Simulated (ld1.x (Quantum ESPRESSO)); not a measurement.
**A PAW potential for curium, from input to tests**

Task: generate the file, and judge it by its errors in other configurations, its logarithmic derivatives, its ghosts and its cutoff.

The numbers are computed with ld1.x (Quantum ESPRESSO) 7.5 (PBE, scalar-relativistic, spin-unpolarised reference atom).

## Step 1: The design

The settings as typed:

```json
{
  "element": "curium (Cm, Z = 96)",
  "type": "PAW",
  "frozen core": "[Xe] 4f14 5d10",
  "valence charge": "18",
  "reference configuration": "5f7 6s2 6p6 6d1 7s1 7p1",
  "partial waves": "6s (bound): rcut 1.70, rcutus 1.75 bohr; 7s (bound): rcut 1.70, rcutus 1.75 bohr; 6p (bound): rcut 2.65, rcutus 3.35 bohr; 7p (bound): rcut 2.65, rcutus 3.35 bohr; 6d (bound): rcut 2.80, rcutus 3.50 bohr; 6d channel at 2.75 Ry: rcut 2.80, rcutus 3.50 bohr; 5f (bound): rcut 0.85, rcutus 0.95 bohr; 5f channel at 4.65 Ry: rcut 0.85, rcutus 0.95 bohr",
  "local potential": "all-electron potential smoothed inside 1.40 bohr (lloc = -1)",
  "core correction": "Bessel-smoothed model core, default radius (core density twice the valence density)",
  "augmentation charge": "PSQ, inside the norm-conserving radii"
}
```

An earlier all-electron run gives the scale for the radii.

All-electron outer shells of the reference configuration (PBE, scalar-relativistic, ld1.x):

| shell | level (eV) | outermost node (bohr) | outermost maximum (bohr) |
| --- | --- | --- | --- |
| 5p | -249.06 | 0.38 | 0.65 |
| 5d | -122.61 | 0.40 | 0.73 |
| 6s | -57.64 | 0.72 | 1.23 |
| 6p | -27.53 | 0.82 | 1.49 |
| 5f | -8.37 | 0.40 | 0.91 |
| 7s | -5.49 | 1.60 | 3.19 |
| 6d | -3.20 | 0.98 | 2.19 |
| 7p | -1.81 | 2.05 | 4.64 |

## Step 2: Generation

File Cm.in:

```
 &input
   title='Cm', zed=96., rel=1, dft='PBE', iswitch=3,
   config='[Rn] 5f7 6d1 7s1 7p1',
   nld=4, rlderiv=3.80, eminld=-6.0, emaxld=5.0, deld=0.02
 /
 &inputp
   pseudotype=3, lpaw=.true., tm=.true., lloc=-1, rcloc=1.40,
   nlcc=.true., new_core_ps=.true.,
   which_augfun='PSQ', rmatch_augfun_nc=.true.,
   file_pseudopw='Cm.UPF', file_wfcaegen='ae.wfc', file_wfcncgen='nc.wfc', file_beta='beta', file_chi='chi', file_wfcusgen='us.wfc'
 /
8
6S  1  0   2.00   0.00  1.70  1.75  0.0
7S  2  0   1.00   0.00  1.70  1.75  0.0
6P  2  1   6.00   0.00  2.65  3.35  0.0
7P  3  1   1.00   0.00  2.65  3.35  0.0
6D  3  2   1.00   0.00  2.80  3.50  0.0
6D  3  2   0.00   2.75  2.80  3.50  0.0
5F  4  3   7.00   0.00  0.85  0.95  0.0
5F  4  3   0.00   4.65  0.85  0.95  0.0
 &test
   configts(1)='5f7 6s2 6p6 6d1 7s1 7p1'
 /
```

On the command line:

```sh
$ ld1.x < Cm.in > Cm.out
```

What the program wrote to Cm.out (without the banner and most projector matrices):

```text
     Program LD1 v.7.5
     --------------------------- All-electron run ----------------------------

     Cm
     scalar relativistic calculation

     atomic number is 96.00
     dft =PBE   lsd =0 sic =0 latt =0  beta=0.20 tr2=1.0E-14
     Exchange-correlation= PBE
                           (   1   4   3   4   0   0   0)
     mesh =1295 r(mesh) = 100.54967 a.u. xmin = -7.00 dx = 0.01250
     1 Ry =  13.60569312 eV, c = 137.03599908

     n l     nl                  e(Ry)          e(Ha)          e(eV)
     1 0     1S 1( 2.00)     -9480.4014     -4740.2007   -128987.4325
     2 0     2S 1( 2.00)     -1802.3068      -901.1534    -24521.6338
     2 1     2P 1( 6.00)     -1471.8887      -735.9444    -20026.0663
     3 0     3S 1( 2.00)      -461.5530      -230.7765     -6279.7490
     3 1     3P 1( 6.00)      -370.8499      -185.4249     -5045.6695
     4 0     4S 1( 2.00)      -120.8252       -60.4126     -1643.9107
     4 1     4P 1( 6.00)       -91.2787       -45.6393     -1241.9100
     3 2     3D 1(10.00)      -297.7804      -148.8902     -4051.5086
     5 0     5S 1( 2.00)       -27.6274       -13.8137      -375.8899
     5 1     5P 1( 6.00)       -18.3055        -9.1528      -249.0596
     4 2     4D 1(10.00)       -63.4880       -31.7440      -863.7983
     6 0     6S 1( 2.00)        -4.2368        -2.1184       -57.6447
     5 2     5D 1(10.00)        -9.0118        -4.5059      -122.6121
     4 3     4F 1(14.00)       -34.6825       -17.3412      -471.8790
     6 1     6P 1( 6.00)        -2.0231        -1.0116       -27.5263
     5 3     5F 1( 7.00)        -0.6150        -0.3075        -8.3678
     6 2     6D 1( 1.00)        -0.2349        -0.1175        -3.1964
     7 0     7S 1( 1.00)        -0.4035        -0.2017        -5.4895
     7 1     7P 1( 1.00)        -0.1330        -0.0665        -1.8092

     final scf error:  7.7E-15 reached in  28 iterations

     Etot =  -62451.056844 Ry,  -31225.528422 Ha, -849689.914620 eV

     Ekin =   75031.449530 Ry,   37515.724765 Ha, 1020854.876876 eV
     Encl = -159515.687144 Ry,  -79757.843572 Ha,-2170321.487581 eV
     Eh   =   23053.075379 Ry,   11526.537690 Ha,  313653.069153 eV
     Exc  =   -1019.894609 Ry,    -509.947305 Ha,  -13876.373069 eV

     normalization and overlap integrals

     s(1S/1S) =  1.000000  <r> =   0.0128  <r2> =    0.0002  r(max) =   0.0075
     s(2S/2S) =  1.000000  <r> =   0.0536  <r2> =    0.0034  r(max) =   0.0450
     s(2P/2P) =  1.000000  <r> =   0.0506  <r2> =    0.0031  r(max) =   0.0392
     s(3S/3S) =  1.000000  <r> =   0.1385  <r2> =    0.0220  r(max) =   0.1285
     s(3P/3P) =  1.000000  <r> =   0.1439  <r2> =    0.0240  r(max) =   0.1318
     s(4S/4S) =  1.000000  <r> =   0.2986  <r2> =    0.1006  r(max) =   0.2860
     s(4P/4P) =  1.000000  <r> =   0.3237  <r2> =    0.1189  r(max) =   0.3082
     s(3D/3D) =  1.000000  <r> =   0.1312  <r2> =    0.0201  r(max) =   0.1079
     s(5S/5S) =  1.000000  <r> =   0.6128  <r2> =    0.4196  r(max) =   0.5831
     s(5P/5P) =  1.000000  <r> =   0.6923  <r2> =    0.5377  r(max) =   0.6526
     s(4D/4D) =  1.000000  <r> =   0.3351  <r2> =    0.1291  r(max) =   0.3082
     s(6S/6S) =  1.000000  <r> =   1.3433  <r2> =    2.0157  r(max) =   1.2345
     s(5D/5D) =  1.000000  <r> =   0.8044  <r2> =    0.7344  r(max) =   0.7303
     s(4F/4F) =  1.000000  <r> =   0.3275  <r2> =    0.1250  r(max) =   0.2653
     s(6P/6P) =  1.000000  <r> =   1.6781  <r2> =    3.1724  r(max) =   1.4891
     s(5F/5F) =  1.000000  <r> =   1.2262  <r2> =    1.8546  r(max) =   0.9145
     s(6D/6D) =  1.000000  <r> =   3.0221  <r2> =   11.0205  r(max) =   2.1938
     s(7S/7S) =  1.000000  <r> =   3.7363  <r2> =   15.7991  r(max) =   3.1920
     s(7P/7P) =  1.000000  <r> =   5.6137  <r2> =   36.0701  r(max) =   4.6444

     ------------------------ End of All-electron run ------------------------

     --------------------- Generating PAW atomic setup --------------------

      Generating local potential from pseudized AE potential:
      Matching radius rcloc =   1.4000

      Local pseudo, rcloc= 1.399 Estimated cut-off energy=    12.79 Ry

      Computing core charge for nlcc:

       r > 0.95 : true rho core
      Core charge pseudized with two Bessel functions
      Integrated core pseudo-charge :  30.65
      Wfc-us  6S rcutus= 1.752  Estimated cut-off energy=    17.10 Ry
      Wfc-us  7S rcutus= 1.752  Estimated cut-off energy=    30.41 Ry
      Wfc-us  6P rcutus= 3.356  Estimated cut-off energy=     7.97 Ry
      Wfc-us  7P rcutus= 3.356  Estimated cut-off energy=    14.87 Ry
      Wfc-us  6D rcutus= 3.528  Estimated cut-off energy=     9.30 Ry
      Wfc-us  6D rcutus= 3.528  Estimated cut-off energy=    10.44 Ry
      Wfc-us  5F rcutus= 0.961  Estimated cut-off energy=   165.40 Ry
      Wfc-us  5F rcutus= 0.961  Estimated cut-off energy=   179.02 Ry

     Required augmentation: PSQ   radius:    3.500000

     Q pseudized with Bessel functions
     Expected ecutrho=     783.6343 due to l1=  3   l2=  3

     Estimated PAW energy =-1180.879184 Ryd

     The PAW screened D coefficients
    23.51268     7.41764     0.00000     0.00000     0.00000     0.00000
     0.00000     0.00000
     7.41764     2.38150     0.00000     0.00000     0.00000     0.00000
     0.00000     0.00000
     0.00000     0.00000    -0.57968     2.04422     0.00000     0.00000
     0.00000     0.00000
     0.00000     0.00000     2.04422     3.39042     0.00000     0.00000
     0.00000     0.00000
     0.00000     0.00000     0.00000     0.00000     0.10146     0.07692
     0.00000     0.00000
     0.00000     0.00000     0.00000     0.00000     0.07692     0.38631
     0.00000     0.00000
     0.00000     0.00000     0.00000     0.00000     0.00000     0.00000
    -3.16203    -2.77645
     0.00000     0.00000     0.00000     0.00000     0.00000     0.00000
    -2.77645    -2.45280

     The PAW descreened D coefficients (US)
     1.67113     0.04408     0.00000     0.00000     0.00000     0.00000
     0.00000     0.00000
     0.04408     0.12442     0.00000     0.00000     0.00000     0.00000
     0.00000     0.00000
     0.00000     0.00000     5.83162     0.89396     0.00000     0.00000
     0.00000     0.00000
     0.00000     0.00000     0.89396    -5.11292     0.00000     0.00000
     0.00000     0.00000
     0.00000     0.00000     0.00000     0.00000     0.33697     1.41449
     0.00000     0.00000
     0.00000     0.00000     0.00000     0.00000     1.41449     2.99324
     0.00000     0.00000
     0.00000     0.00000     0.00000     0.00000     0.00000     0.00000
    -2.37207    -2.07799
     0.00000     0.00000     0.00000     0.00000     0.00000     0.00000
    -2.07799    -1.72767

     ------------------- End of pseudopotential generation -------------------

     [... the all-electron block is printed once more ...]


     Computing logarithmic derivative in   3.77886
     Computing logarithmic derivative in   3.77886
     Computing the partial wave expansion
     R is outside the sphere for l=    0 j= 0.00
     R is outside the sphere for l=    0 j= 0.00
     R is outside the sphere for l=    1 j= 0.00
     R is outside the sphere for l=    1 j= 0.00
     R is outside the sphere for l=    2 j= 0.00
     R is outside the sphere for l=    2 j= 0.00
     R is outside the sphere for l=    3 j= 0.00
     R is outside the sphere for l=    3 j= 0.00

     ---------------------- Testing the pseudopotential ----------------------

     Cm
     scalar relativistic calculation

     atomic number is 96.00   valence charge is 18.00
     dft = SLA  PW   PBX  PBC   lsd =0 sic =0 latt =0  beta=0.20 tr2=1.0E-14
     mesh =1295 r(mesh) = 100.54967 xmin = -7.00 dx = 0.01250

     n l     nl             e AE (Ry)        e PS (Ry)    De AE-PS (Ry)
     4 3     5F   1( 7.00)       -0.61502       -0.61500       -0.00003
     1 0     6S   1( 2.00)       -4.23681       -4.23679       -0.00002
     2 1     6P   1( 6.00)       -2.02314       -2.02313       -0.00001
     3 2     6D   1( 1.00)       -0.23493       -0.23493       -0.00000
     2 0     7S   1( 1.00)       -0.40347       -0.40346       -0.00001
     3 1     7P   1( 1.00)       -0.13297       -0.13298        0.00000

     eps = 1.7E-15  iter =  6

     Etot =  -62451.056844 Ry,  -31225.528422 Ha, -849689.914620 eV
     Etotps = -1180.879138 Ry,    -590.439569 Ha,  -16066.679172 eV

     Ekin =     391.387173 Ry,     195.693587 Ha,    5325.093772 eV
     Encl =    -724.013946 Ry,    -362.006973 Ha,   -9850.711561 eV
     Ehrt =     171.642259 Ry,      85.821129 Ha,    2335.311901 eV
     Ecxc =   -1019.894625 Ry,    -509.947312 Ha,  -13876.373284 eV
     (Ecc =    -102.131185 Ry,     -51.065592 Ha,   -1389.565559 eV)

     ---------------------- End of pseudopotential test ----------------------
```

Wall time 3.6 s (1 thread of Neoverse-V1, shared host). (Generation and the later configuration tests together.)

All-electron and pseudo partial waves u(r) = r·R(r), from the program's wave files:

| r (bohr) | 7p AE | 7p PS |
| --- | --- | --- |
| 0.175 | 0.0234 | 0.0336 |
| 0.350 | 0.0138 | 0.1281 |
| 0.525 | -0.1156 | 0.2664 |
| 0.700 | -0.0675 | 0.4234 |
| 0.875 | 0.0513 | 0.5711 |
| 1.050 | 0.1471 | 0.6837 |
| 1.225 | 0.1928 | 0.7419 |
| 1.400 | 0.1931 | 0.7367 |
| 1.575 | 0.1607 | 0.6696 |
| 1.750 | 0.1084 | 0.5519 |
| 1.925 | 0.0458 | 0.4016 |
| 2.100 | -0.0202 | 0.2391 |
| 2.275 | -0.0853 | 0.0835 |
| 2.450 | -0.1467 | -0.0514 |
| 2.625 | -0.2030 | -0.1586 |
| 2.800 | -0.2536 | -0.2380 |
| 2.975 | -0.2981 | -0.2948 |
| 3.150 | -0.3368 | -0.3366 |
| 3.325 | -0.3698 | -0.3698 |
| 3.500 | -0.3976 | -0.3976 |
| 3.675 | -0.4203 | -0.4203 |
| 3.850 | -0.4384 | -0.4384 |
| 4.025 | -0.4522 | -0.4522 |
| 4.200 | -0.4622 | -0.4622 |
| 4.375 | -0.4685 | -0.4685 |
| 4.550 | -0.4717 | -0.4717 |

(Part 1 of 2 ends here.)
